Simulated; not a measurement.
# BSe2: one candidate structure, part 3 of 4

Where does BSe2 go from the start given, Cu2Sb type (P4/nmm, No. 129)?

DFT PBE, scalar-relativistic, plane waves, PAW.

### 4 Full relaxation (candidate A)

Input file input.yaml:

```yaml
crystal:
  lattice:
    - [4.2182679303, 0.0, 0.0]
    - [0.0, 4.2182679303, 0.0]
    - [0.0, 0.0, 5.8343903809]
  atoms:
    - { symbol: B, position: [0.0, 0.5, 0.8705905109] }
    - { symbol: B, position: [0.5, 0.0, 0.1294094891] }
    - { symbol: Se, position: [0.0, 0.0, 0.0] }
    - { symbol: Se, position: [0.5, 0.5, 0.0] }
    - { symbol: Se, position: [0.0, 0.5, 0.5208715512] }
    - { symbol: Se, position: [0.5, 0.0, 0.4791284488] }
basis:
  ecutwfc: 420
kpoints:
  mp_grid: { grid: [10, 10, 6] }
hamiltonian:
  xc: pbe
scf:
  occupations: { method: gaussian, width: 0.1 }
output:
  forces: true
  stress: true
  eigenvalues: true
relax:
  adjacent_minimum: "off"
  f_tol: 0.01
  max_steps: 80
  cell: { stress_tol: 0.05 }
```

Command:

```sh
$ dft run input.yaml --threads 1 --pin off --max-ram 2560MiB --backend cpu --events-out ev --progress --plain --runs-dir out
```

Standard output:

```text
Warning: RAYON_NUM_THREADS=1 ignored (pool sized by the plan → 1); use --threads N
Engine: dft, x86_64-unknown-linux-gnu
Pseudopotentials: kind: paw
Pseudopotential: B, paw, valence charge 3, recommended cutoff 420 eV (normal), B.paw
Pseudopotential: Se, paw, valence charge 16, recommended cutoff 420 eV (normal), Se.paw
Functional definition: PBE
  parameter kappa = 0.804
  parameter beta = 0.06672455060314922
  exchange = pbe_x(kappa = kappa, mu = beta*pi^2/3)
  correlation = pbe_c(beta = beta)
Crystal: 6 atoms, lattice volume = 103.816 Å³
Basis set: ecut = 420 eV, 1983 PW (Γ), exchange–correlation on 60×60×80 points (8 copies of the dense FFT grid, shifted against one another)
Bands: 42, of which v1, the nominal top of the filled ones, is band 35 counted from 1 (34 counted from 0)
Symmetry: 16 space group operations
Space group: P4/nmm (ITA 129), of the structure as read, at distance tolerance 4.7e-5 Å
k-points: 84 of 600
Non-local potential: B, projectors of the file, l = 0: 2, l = 1: 2, l = 2: 1
Non-local potential: Se, projectors of the file, l = 0: 2, l = 1: 2, l = 2: 3, l = 3: 1
PAW form: soft (Blöchl's): semilocal exchange-correlation on the pseudo side does not see the compensation charge
PAW one-centre angular grid: B, 110 points (default); XC on 64 Gauss nodes
PAW one-centre angular grid: Se, 590 points (default); XC on 64 Gauss nodes
Initial density: superposition of atomic densities (neutral atoms: chi_scale 0, normalization atom), corrected by the library's trained network
Initial wavefunctions: pseudopotential atomic-orbital guess
Functional: x = pbe(κ = 0.804, μ = 0.2195149727645171), c = pbe(β = 0.06672455060314922)
SCF iter   1: F=—  HF=-22185.964887 eV  |F-HF|=—  |Δ(HF+E_count)|=         —  Δρ=6.15e-3  dr2=1.15e-1  ethr=1.77e-3  ⟨swp⟩=5.8  Hψ=13197  notcnv=0  defer=4
preconditioner: auto → Kerker (q_TF=auto, 2.555 Å⁻¹)  [metal: Δε(μ)=0.065 eV  Ē_g=10.044 eV  σ=0.100 eV  W_gap=0.34  n_scr=28 (ndim 8)  ℏωp=20.0 eV  f_vac=0.000  D(μ)=1.05/eV (n_scr^D=2)]
SCF iter   2: F=—  HF=-22185.947771 eV  |F-HF|=—  |Δ(HF+E_count)|=   1.71e-2  Δρ=3.18e-3  dr2=3.93e-2  ethr=1.65e-4  ⟨swp⟩=1.0  Hψ=4200  notcnv=0  defer=9
SCF iter   3: F=—  HF=-22185.940087 eV  |F-HF|=—  |Δ(HF+E_count)|=   7.68e-3  Δρ=8.55e-4  dr2=2.50e-3  ethr=5.62e-5  ⟨swp⟩=2.0  Hψ=3761  notcnv=0  defer=9
SCF iter   4: F=—  HF=-22185.939678 eV  |F-HF|=—  |Δ(HF+E_count)|=   4.09e-4  Δρ=5.06e-4  dr2=4.11e-4  ethr=3.58e-6  ⟨swp⟩=2.1  Hψ=5198  notcnv=0  defer=9
SCF iter   5: F=—  HF=-22185.939654 eV  |F-HF|=—  |Δ(HF+E_count)|=   2.47e-5  Δρ=1.92e-4  dr2=8.39e-5  ethr=5.87e-7  ⟨swp⟩=2.0  Hψ=5384  notcnv=0  defer=9
SCF iter   6: F=—  HF=-22185.939589 eV  |F-HF|=—  |Δ(HF+E_count)|=   6.45e-5  Δρ=5.85e-5  dr2=4.75e-6  ethr=1.20e-7  ⟨swp⟩=2.5  Hψ=5193  notcnv=0  defer=14
SCF iter   7: F=—  HF=-22185.939592 eV  |F-HF|=—  |Δ(HF+E_count)|=   2.78e-6  Δρ=2.36e-5  dr2=5.73e-7  ethr=6.78e-9  ⟨swp⟩=2.0  Hψ=6301  notcnv=0  defer=14
SCF iter   8: F=—  HF=-22185.939592 eV  |F-HF|=—  |Δ(HF+E_count)|=   1.17e-7  Δρ=9.82e-6  dr2=1.01e-7  ethr=1.43e-10  ⟨swp⟩=9.2  Hψ=16520  notcnv=0
SCF iter   9: F=-22185.939592 eV  HF=-22185.939592 eV  |F-HF|=1.09e-9  |Δ(HF+E_count)|=   9.34e-8  Δρ=2.15e-6  dr2=5.62e-9  ethr=1.43e-10  ⟨swp⟩=4.5  Hψ=13405  notcnv=0
SCF 1 converged in 9 iterations: F = -22185.939592 eV  dr2 = 5.62e-9
relax step   1: F+E_penalty+E_count = -22185.93959205 eV  Δ(F+E_penalty+E_count) = +0.000e0 eV  max|allowed force component| = 2.183e-1 eV/Å  Δτ_max = 0.0000 Å  P = +0.425 GPa  Ω = 103.816 Å³  (9 SCF iters, dr2 threshold 1.00e-7 eV, accepted)
Crystal: 6 atoms, lattice volume = 101.400 Å³
Basis set: ecut = 420 eV, 1939 PW (Γ), exchange–correlation on 60×60×80 points (8 copies of the dense FFT grid, shifted against one another)
Initial density: handed on by an earlier stage of this run
Initial wavefunctions: those handed on with the density
iter 1 solved again at ethr=5.90e-5 eV; its pass at ethr=3.10e-3 eV (dr2=4.13e-2 eV) is discarded
SCF iter   1: F=—  HF=-22185.920771 eV  |F-HF|=—  |Δ(HF+E_count)|=         —  Δρ=6.42e-3  dr2=4.15e-2  ethr=5.90e-5  ⟨swp⟩=1.2  Hψ=16680  notcnv=0
preconditioner: auto → Resta (q_TF=auto, 2.565 Å⁻¹)  ε∞=5.0  [insulator: Δε(μ)=0.099 eV  Ē_g=10.084 eV  σ=0.100 eV  W_gap=0.51  n_scr=28 (ndim 8)  ℏωp=20.2 eV  f_vac=0.000  D(μ)=0.96/eV (n_scr^D=2)  ε∞_Penn≈5.0]
SCF iter   2: F=—  HF=-22185.914162 eV  |F-HF|=—  |Δ(HF+E_count)|=   6.61e-3  Δρ=3.49e-3  dr2=8.14e-3  ethr=5.90e-5  ⟨swp⟩=1.4  Hψ=3587  notcnv=0
SCF iter   3: F=—  HF=-22185.912726 eV  |F-HF|=—  |Δ(HF+E_count)|=   1.44e-3  Δρ=7.91e-4  dr2=6.52e-4  ethr=1.16e-5  ⟨swp⟩=2.0  Hψ=4717  notcnv=0
SCF iter   4: F=—  HF=-22185.912581 eV  |F-HF|=—  |Δ(HF+E_count)|=   1.45e-4  Δρ=1.91e-4  dr2=3.18e-5  ethr=9.32e-7  ⟨swp⟩=2.0  Hψ=6027  notcnv=0
SCF iter   5: F=—  HF=-22185.912511 eV  |F-HF|=—  |Δ(HF+E_count)|=   7.01e-5  Δρ=6.92e-5  dr2=4.12e-6  ethr=4.54e-8  ⟨swp⟩=2.0  Hψ=5824  notcnv=0
SCF iter   6: F=-22185.912513 eV  HF=-22185.912513 eV  |F-HF|=8.52e-8  |Δ(HF+E_count)|=   1.61e-6  Δρ=1.68e-5  dr2=3.28e-7  ethr=8.57e-10  ⟨swp⟩=5.9  Hψ=15025  notcnv=0
SCF 2 converged in 6 iterations: F = -22185.912513 eV  dr2 = 3.28e-7
relax step   2: F+E_penalty+E_count = -22185.91251311 eV  Δ(F+E_penalty+E_count) = +2.708e-2 eV  max|allowed force component| = 4.517e-1 eV/Å  Δτ_max = 0.1015 Å  P = +0.771 GPa  Ω = 101.400 Å³  energy of the carried Pulay correction = +7.445e-4 eV  (6 SCF iters, dr2 threshold 6.00e-7 eV, rejected (line search))
Crystal: 6 atoms, lattice volume = 103.722 Å³
iter 1 solved again at ethr=2.65e-5 eV; its pass at ethr=3.10e-3 eV (dr2=1.86e-2 eV) is discarded
SCF iter   1: F=—  HF=-22185.955690 eV  |F-HF|=—  |Δ(HF+E_count)|=         —  Δρ=4.66e-3  dr2=1.83e-2  ethr=2.65e-5  ⟨swp⟩=1.2  Hψ=16429  notcnv=0
preconditioner: auto → Kerker (q_TF=auto, 2.555 Å⁻¹)  [metal: Δε(μ)=0.014 eV  Ē_g=10.041 eV  σ=0.100 eV  W_gap=0.08  n_scr=28 (ndim 8)  ℏωp=20.0 eV  f_vac=0.000  D(μ)=1.75/eV (n_scr^D=6)]
SCF iter   2: F=—  HF=-22185.953137 eV  |F-HF|=—  |Δ(HF+E_count)|=   2.55e-3  Δρ=2.71e-3  dr2=6.50e-3  ethr=2.62e-5  ⟨swp⟩=1.0  Hψ=3528  notcnv=0
SCF iter   3: F=—  HF=-22185.951779 eV  |F-HF|=—  |Δ(HF+E_count)|=   1.36e-3  Δρ=2.98e-4  dr2=1.67e-4  ethr=9.28e-6  ⟨swp⟩=2.0  Hψ=4587  notcnv=0
SCF iter   4: F=—  HF=-22185.951765 eV  |F-HF|=—  |Δ(HF+E_count)|=   1.43e-5  Δρ=1.81e-4  dr2=3.62e-5  ethr=2.39e-7  ⟨swp⟩=2.0  Hψ=6299  notcnv=0
SCF iter   5: F=—  HF=-22185.951716 eV  |F-HF|=—  |Δ(HF+E_count)|=   4.90e-5  Δρ=4.96e-5  dr2=5.14e-6  ethr=5.17e-8  ⟨swp⟩=2.9  Hψ=6546  notcnv=0
SCF iter   6: F=—  HF=-22185.951716 eV  |F-HF|=—  |Δ(HF+E_count)|=   2.07e-7  Δρ=1.74e-5  dr2=5.39e-7  ethr=7.34e-9  ⟨swp⟩=2.0  Hψ=4484  notcnv=0
SCF iter   7: F=—  HF=-22185.951716 eV  |F-HF|=—  |Δ(HF+E_count)|=   1.47e-7  Δρ=5.75e-6  dr2=4.97e-8  ethr=7.70e-10  ⟨swp⟩=2.0  Hψ=6431  notcnv=0
SCF iter   8: F=—  HF=-22185.951716 eV  |F-HF|=—  |Δ(HF+E_count)|=   6.81e-9  Δρ=2.99e-6  dr2=1.26e-8  ethr=7.10e-11  ⟨swp⟩=2.0  Hψ=6459  notcnv=0
SCF iter   9: F=—  HF=-22185.951716 eV  |F-HF|=—  |Δ(HF+E_count)|=   1.40e-9  Δρ=1.17e-6  dr2=2.20e-9  ethr=1.81e-11  ⟨swp⟩=2.0  Hψ=6459  notcnv=0
SCF iter  10: F=—  HF=-22185.951716 eV  |F-HF|=—  |Δ(HF+E_count)|=   1.16e-9  Δρ=3.47e-7  dr2=1.62e-10  ethr=3.14e-12  ⟨swp⟩=2.0  Hψ=4633  notcnv=0
SCF iter  11: F=-22185.951716 eV  HF=-22185.951716 eV  |F-HF|=0.00e0  |Δ(HF+E_count)|=  1.16e-10  Δρ=1.00e-7  dr2=1.66e-11  ethr=1.00e-12  ⟨swp⟩=4.1  Hψ=10945  notcnv=0
SCF 3 converged in 11 iterations: F = -22185.951716 eV  dr2 = 1.66e-11
relax step   3: F+E_penalty+E_count = -22185.95171608 eV  Δ(F+E_penalty+E_count) = -1.212e-2 eV  max|allowed force component| = 7.419e-2 eV/Å  Δτ_max = 0.0287 Å  P = +0.183 GPa  Ω = 103.722 Å³  energy of the carried Pulay correction = +2.865e-5 eV  (11 SCF iters, accepted)
Crystal: 6 atoms, lattice volume = 103.874 Å³
iter 1 solved again at ethr=1.39e-6 eV; its pass at ethr=3.10e-3 eV (dr2=9.70e-4 eV) is discarded
SCF iter   1: F=—  HF=-22185.952638 eV  |F-HF|=—  |Δ(HF+E_count)|=         —  Δρ=5.98e-4  dr2=1.04e-3  ethr=1.39e-6  ⟨swp⟩=2.0  Hψ=13848  notcnv=0
preconditioner: auto → Kerker (q_TF=auto, 2.555 Å⁻¹)  [metal: Δε(μ)=0.028 eV  Ē_g=10.037 eV  σ=0.100 eV  W_gap=0.15  n_scr=28 (ndim 8)  ℏωp=20.0 eV  f_vac=0.000  D(μ)=1.59/eV (n_scr^D=6)]
SCF iter   2: F=—  HF=-22185.952503 eV  |F-HF|=—  |Δ(HF+E_count)|=   1.35e-4  Δρ=3.32e-4  dr2=3.25e-4  ethr=1.39e-6  ⟨swp⟩=1.0  Hψ=3528  notcnv=0
SCF iter   3: F=—  HF=-22185.952380 eV  |F-HF|=—  |Δ(HF+E_count)|=   1.23e-4  Δρ=6.91e-5  dr2=2.04e-5  ethr=4.64e-7  ⟨swp⟩=2.4  Hψ=4749  notcnv=0
SCF iter   4: F=—  HF=-22185.952374 eV  |F-HF|=—  |Δ(HF+E_count)|=   5.76e-6  Δρ=4.03e-5  dr2=2.04e-6  ethr=2.92e-8  ⟨swp⟩=2.0  Hψ=5798  notcnv=0
SCF iter   5: F=-22185.952374 eV  HF=-22185.952374 eV  |F-HF|=6.98e-8  |Δ(HF+E_count)|=   1.33e-7  Δρ=1.29e-5  dr2=3.37e-7  ethr=4.91e-10  ⟨swp⟩=5.1  Hψ=14850  notcnv=0
SCF 4 converged in 5 iterations: F = -22185.952374 eV  dr2 = 3.37e-7
relax step   4: F+E_penalty+E_count = -22185.95237413 eV  Δ(F+E_penalty+E_count) = -6.581e-4 eV  max|allowed force component| = 2.595e-2 eV/Å  Δτ_max = 0.0071 Å  P = +0.056 GPa  Ω = 103.874 Å³  energy of the carried Pulay correction = -1.760e-5 eV  (5 SCF iters, dr2 threshold 3.44e-7 eV, accepted)
Crystal: 6 atoms, lattice volume = 103.968 Å³
iter 1 solved again at ethr=7.12e-8 eV; its pass at ethr=3.10e-3 eV (dr2=4.98e-5 eV) is discarded
SCF iter   1: F=—  HF=-22185.952470 eV  |F-HF|=—  |Δ(HF+E_count)|=         —  Δρ=1.77e-4  dr2=4.97e-5  ethr=7.12e-8  ⟨swp⟩=2.2  Hψ=15020  notcnv=0
preconditioner: auto → Kerker (q_TF=auto, 2.554 Å⁻¹)  [metal: Δε(μ)=0.015 eV  Ē_g=10.028 eV  σ=0.100 eV  W_gap=0.08  n_scr=28 (ndim 8)  ℏωp=19.9 eV  f_vac=0.000  D(μ)=1.61/eV (n_scr^D=6)]
SCF iter   2: F=—  HF=-22185.952410 eV  |F-HF|=—  |Δ(HF+E_count)|=   5.99e-5  Δρ=9.13e-5  dr2=1.33e-5  ethr=7.10e-8  ⟨swp⟩=1.9  Hψ=3752  notcnv=0
SCF iter   3: F=—  HF=-22185.952407 eV  |F-HF|=—  |Δ(HF+E_count)|=   3.15e-6  Δρ=2.09e-5  dr2=1.06e-6  ethr=1.90e-8  ⟨swp⟩=2.0  Hψ=4056  notcnv=0
SCF iter   4: F=—  HF=-22185.952407 eV  |F-HF|=—  |Δ(HF+E_count)|=   1.26e-7  Δρ=8.58e-6  dr2=1.43e-7  ethr=1.51e-9  ⟨swp⟩=2.0  Hψ=5554  notcnv=0
SCF iter   5: F=-22185.952407 eV  HF=-22185.952407 eV  |F-HF|=6.61e-9  |Δ(HF+E_count)|=   3.61e-8  Δρ=4.62e-6  dr2=3.78e-8  ethr=1.41e-10  ⟨swp⟩=4.2  Hψ=12689  notcnv=0
SCF 5 converged in 5 iterations: F = -22185.952407 eV  dr2 = 3.78e-8
relax step   5: F+E_penalty+E_count = -22185.95240716 eV  Δ(F+E_penalty+E_count) = -3.302e-5 eV  max|allowed force component| = 5.381e-3 eV/Å  Δτ_max = 0.0012 Å  P = -0.045 GPa  Ω = 103.968 Å³  energy of the carried Pulay correction = -4.621e-5 eV  (5 SCF iters, dr2 threshold 9.86e-8 eV, accepted)
Crystal: 6 atoms, lattice volume = 103.905 Å³
iter 1 solved again at ethr=9.09e-9 eV; its pass at ethr=3.10e-3 eV (dr2=6.36e-6 eV) is discarded
SCF iter   1: F=—  HF=-22185.952487 eV  |F-HF|=—  |Δ(HF+E_count)|=         —  Δρ=5.76e-5  dr2=6.40e-6  ethr=9.09e-9  ⟨swp⟩=2.1  Hψ=15350  notcnv=0
preconditioner: auto → Kerker (q_TF=auto, 2.554 Å⁻¹)  [metal: Δε(μ)=0.017 eV  Ē_g=10.031 eV  σ=0.100 eV  W_gap=0.09  n_scr=28 (ndim 8)  ℏωp=20.0 eV  f_vac=0.000  D(μ)=1.62/eV (n_scr^D=6)]
SCF iter   2: F=—  HF=-22185.952435 eV  |F-HF|=—  |Δ(HF+E_count)|=   5.15e-5  Δρ=2.84e-5  dr2=1.53e-6  ethr=9.09e-9  ⟨swp⟩=2.0  Hψ=3888  notcnv=0
SCF iter   3: F=—  HF=-22185.952435 eV  |F-HF|=—  |Δ(HF+E_count)|=   4.08e-7  Δρ=6.85e-6  dr2=8.13e-8  ethr=2.18e-9  ⟨swp⟩=2.0  Hψ=4226  notcnv=0
SCF iter   4: F=—  HF=-22185.952435 eV  |F-HF|=—  |Δ(HF+E_count)|=   9.46e-9  Δρ=2.49e-6  dr2=1.01e-8  ethr=1.40e-11  ⟨swp⟩=4.5  Hψ=12901  notcnv=0
SCF iter   5: F=-22185.952435 eV  HF=-22185.952435 eV  |F-HF|=4.95e-10  |Δ(HF+E_count)|=   3.38e-9  Δρ=1.27e-6  dr2=2.11e-9  ethr=1.40e-11  ⟨swp⟩=4.0  Hψ=12550  notcnv=0
SCF 6 converged in 5 iterations: F = -22185.952435 eV  dr2 = 2.11e-9
relax step   6: F+E_penalty+E_count = -22185.95243478 eV  Δ(F+E_penalty+E_count) = -2.762e-5 eV  max|allowed force component| = 4.404e-4 eV/Å  Δτ_max = 0.0002 Å  P = +0.003 GPa  Ω = 103.905 Å³  energy of the carried Pulay correction = -2.718e-5 eV  (5 SCF iters, dr2 threshold 9.83e-9 eV, accepted)
Initial wavefunctions: pseudopotential atomic-orbital guess (no wavefunctions were taken with the density)
iter 1 solved again at ethr=5.18e-8 eV; its pass at ethr=3.10e-3 eV (dr2=3.63e-5 eV) is discarded
SCF iter   1: F=—  HF=-22185.952179 eV  |F-HF|=—  |Δ(HF+E_count)|=         —  Δρ=1.68e-4  dr2=6.06e-7  ethr=5.18e-8  ⟨swp⟩=3.1  Hψ=21776  notcnv=0
preconditioner: auto → Kerker (q_TF=auto, 2.554 Å⁻¹)  [metal: Δε(μ)=0.016 eV  Ē_g=10.031 eV  σ=0.100 eV  W_gap=0.09  n_scr=28 (ndim 8)  ℏωp=20.0 eV  f_vac=0.000  D(μ)=1.62/eV (n_scr^D=6)]
SCF iter   2: F=—  HF=-22185.952383 eV  |F-HF|=—  |Δ(HF+E_count)|=   2.04e-4  Δρ=8.52e-5  dr2=1.56e-7  ethr=8.66e-10  ⟨swp⟩=2.0  Hψ=4406  notcnv=0
SCF iter   3: F=—  HF=-22185.952469 eV  |F-HF|=—  |Δ(HF+E_count)|=   8.62e-5  Δρ=6.51e-7  dr2=4.67e-10  ethr=2.23e-10  ⟨swp⟩=2.0  Hψ=4779  notcnv=0
SCF iter   4: F=—  HF=-22185.952469 eV  |F-HF|=—  |Δ(HF+E_count)|=  7.68e-10  Δρ=3.61e-7  dr2=1.95e-10  ethr=1.00e-12  ⟨swp⟩=5.4  Hψ=13966  notcnv=0
SCF iter   5: F=-22185.952469 eV  HF=-22185.952469 eV  |F-HF|=1.46e-11  |Δ(HF+E_count)|=  2.11e-10  Δρ=9.45e-8  dr2=1.56e-11  ethr=1.00e-12  ⟨swp⟩=3.0  Hψ=13418  notcnv=0
SCF 7 converged in 5 iterations: F = -22185.952469 eV  dr2 = 1.56e-11
relax step   7: F+E_penalty+E_count = -22185.95246874 eV  Δ(F+E_penalty+E_count) = -3.396e-5 eV  max|allowed force component| = 4.292e-4 eV/Å  Δτ_max = 0.0000 Å  P = +0.003 GPa  Ω = 103.905 Å³  stress off target by 3.30e-3 GPa  SCF on the basis re-selected at this cell (its energy is not comparable with the rows above)  (5 SCF iters)
basis re-selected at this cell: Δ(F+E_penalty+E_count) = -3.396e-5 eV, ΔP = -0.000 GPa vs the last step (what re-selecting the basis moved, of the pressure what is left beyond the Pulay correction that the steps carried, after the strain that the cell walked since its last selection, with what the two solves' SCF thresholds leave and, on support functions, any second-order correction that the steps lacked; it is no measure of the basis error at this ecutwfc). This SCF's stress stands 3.30e-3 GPa from its target on what of the cell is left free (relax.cell.stress_tol is 5.00e-2 GPa) and its largest allowed force component is 4.29e-4 eV/Å (relax.f_tol is 1.00e-2 eV/Å): within both
SCF converged after 5 iterations
Free energy (F): -22185.952469 eV
Harris-Foulkes:  -22185.952469 eV  (|F-HF|=1.46e-11)
Internal energy: -22185.944371 eV  (E = F + TS)
E sigma→0 (E₀):  -22185.948420 eV
Entropy (-TS):   -0.008098 eV (-1.350 meV/atom)
Fermi energy:    9.993426 eV
--- Per-component energies (eV) ---
  E_band       = -1437.461199
  E_kinetic    = 560.854238
  E_local      = -9150.670727  (includes V_loc(G=0)·N_el)
  E_nonlocal   = -2354.326595
  E_hartree    = 4553.498514
  E_xc         = -478.041861
  E_vxc        = -465.279018  (∫ρ·V_xc dr)
  E_paw        = -7804.983253  (= ΣΔE_a)
  E_vpaw       = 864.966546  (= ΣTr[D̂ρ^β])
  E_aug_tail   = -0.002349  (compensation charges beyond the density's cutoff)
  E_ewald      = -7512.272337
  E_smearing   = -0.008098  (= −TS)
  E_closure    = -0.000000  (closes the sum)
  Σ components = -22185.952469   (vs F -22185.952469, Δ=0.00e0)
--- Forces (eV/Å), atoms counted from 1 ---
  atom   1  B      0.00000000     0.00000000     0.00042916
  atom   2  B     -0.00000000     0.00000000    -0.00042916
  atom   3  Se     0.00000000     0.00000000     0.00000000
  atom   4  Se    -0.00000000     0.00000000    -0.00000000
  atom   5  Se     0.00000000     0.00000000     0.00003719
  atom   6  Se    -0.00000000     0.00000000    -0.00003719
  max |Σ_I F_I| component: 5.55e-17 eV/Å
--- Stress (GPa, compression-positive) ---
        0.002325      -0.000000       0.000000
       -0.000000       0.002325       0.000000
        0.000000       0.000000       0.003304
  P = ⅓ Tr σ = 0.0027 GPa (0.027 kbar)
--- Band table (eV; the first three rows and the last of 84) ---
  k-point 0: bands = ["-38.5709", "-38.5626", "-38.5541", "-38.5496", "-38.4605", "-38.4605", "-38.4571", "-38.4571", "-38.4296", "-38.4215", "-38.2818", "-38.2776", "-38.2713", "-38.2627", "-38.2555", "-38.2550", "-38.2550", "-38.2522", "-38.2522", "-38.2490", "-6.5866", "-4.2774", "-2.2539", "-1.9735", "2.1086", "2.8072", "2.8072", "5.5836", "6.4916", "6.4916", "6.5293", "7.2879", "7.2879", "8.6614", "9.1389", "11.0092", "11.3757", "11.3757", "13.2291", "13.2291", "14.2929", "14.7982"]
  k-point 1: bands = ["-38.5709", "-38.5626", "-38.5541", "-38.5496", "-38.4605", "-38.4605", "-38.4571", "-38.4571", "-38.4296", "-38.4215", "-38.2818", "-38.2776", "-38.2713", "-38.2627", "-38.2555", "-38.2550", "-38.2550", "-38.2522", "-38.2522", "-38.2490", "-6.5367", "-4.4326", "-2.1709", "-1.9724", "2.3042", "2.8395", "2.8395", "5.2478", "6.2266", "6.2266", "7.0217", "7.5247", "7.5247", "8.5800", "8.6066", "10.9897", "11.2837", "11.2837", "13.4543", "13.4543", "14.5497", "15.3050"]
  k-point 2: bands = ["-38.5709", "-38.5626", "-38.5541", "-38.5496", "-38.4605", "-38.4605", "-38.4571", "-38.4571", "-38.4296", "-38.4215", "-38.2818", "-38.2776", "-38.2713", "-38.2627", "-38.2555", "-38.2550", "-38.2550", "-38.2522", "-38.2522", "-38.2490", "-6.4201", "-4.7297", "-2.0351", "-1.9702", "2.7554", "2.9090", "2.9090", "4.8930", "5.8636", "5.8636", "7.5643", "7.7661", "7.8326", "7.8326", "8.5033", "10.8562", "11.0949", "11.0949", "14.0214", "14.0214", "14.8873", "15.1481"]
  k-point 83: bands = ["-38.5606", "-38.5606", "-38.5581", "-38.5581", "-38.4608", "-38.4608", "-38.4567", "-38.4567", "-38.4251", "-38.4251", "-38.2743", "-38.2743", "-38.2736", "-38.2736", "-38.2553", "-38.2553", "-38.2520", "-38.2520", "-38.2509", "-38.2509", "-4.1131", "-4.1131", "-3.4563", "-3.4563", "0.2804", "0.2804", "3.7493", "3.7493", "6.1053", "6.1053", "7.4973", "7.4973", "11.1090", "11.1090", "11.3275", "11.3275", "11.7478", "11.7478", "13.7497", "13.7497", "14.0392", "14.0392"]
--- Relaxed structure (6 steps of the walk, 5 accepted, 1 SCFs on fresh bases) ---
  F+E_penalty+E_count = -22185.95246874 eV   max|allowed force component| = 4.292e-4 eV/Å   (the final SCF, on the basis selected at the relaxed cell)
  cell:  # Å, volume = 103.9051 Å³
    - [4.216372564288409, -1.4027742279503352e-34, 0.0]
    - [-1.4027742279503352e-34, 4.216372564288409, 0.0]
    - [0.0, 0.0, 5.8446572274479935]
  atoms:
    - { symbol: B, position: [3.418321834540584e-37, 0.49999999999999994, 0.8643549714044465] }
    - { symbol: B, position: [0.49999999999999994, 2.229340326874253e-38, 0.13564502859555355] }
    - { symbol: Se, position: [-6.83664366908113e-37, -1.1146701634371408e-37, 2.805846619534266e-34] }
    - { symbol: Se, position: [0.49999999999999994, 0.49999999999999994, -1.650498011490745e-35] }
    - { symbol: Se, position: [2.526585703790856e-37, 0.49999999999999994, 0.5158716330171076] }
    - { symbol: Se, position: [0.49999999999999994, 2.229340326874253e-38, 0.48412836698289247] }
```

It took 2.4 min on 1 thread of Intel Xeon Platinum 8488C (Sapphire Rapids), shared host; peak memory 0.58 GiB.

Step by step:

```
step  E - E(step 1) (eV/cell)  largest force component (eV/Å)  pressure (GPa)  volume (Å³)
   1                   0.0000                          0.2183            0.43       103.82
   2                   0.0271                          0.4517            0.77       101.40
   3                  -0.0121                          0.0742            0.18       103.72
   4                  -0.0128                          0.0260            0.06       103.87
   5                  -0.0128                          0.0054           -0.05       103.97
   6                  -0.0128                          0.0004            0.00       103.91
   7                  -0.0129                          0.0004            0.00       103.91
```

Step 1 is the start. Step 7 repeats the geometry before it on a plane-wave basis chosen anew for that cell, so its energy need not be comparable with the rows above. Step 2 was tried and not accepted.

|  | before | after | change |
| --- | --- | --- | --- |
| a (Å) | 4.218 | 4.216 | 0.0 % |
| b (Å) | 4.218 | 4.216 | 0.0 % |
| c (Å) | 5.834 | 5.845 | +0.2 % |
| volume (Å³/atom) | 17.30 | 17.32 | +0.1 % |
| shortest distance (Å) | 2.040 | 2.037 | -0.2 % |
| space group (0.01 Å) | P4/nmm | P4/nmm | same |

The run keeps the 16 symmetry operations of the start, so it could not have lowered the symmetry.

(Continued in part 4 of 4.)
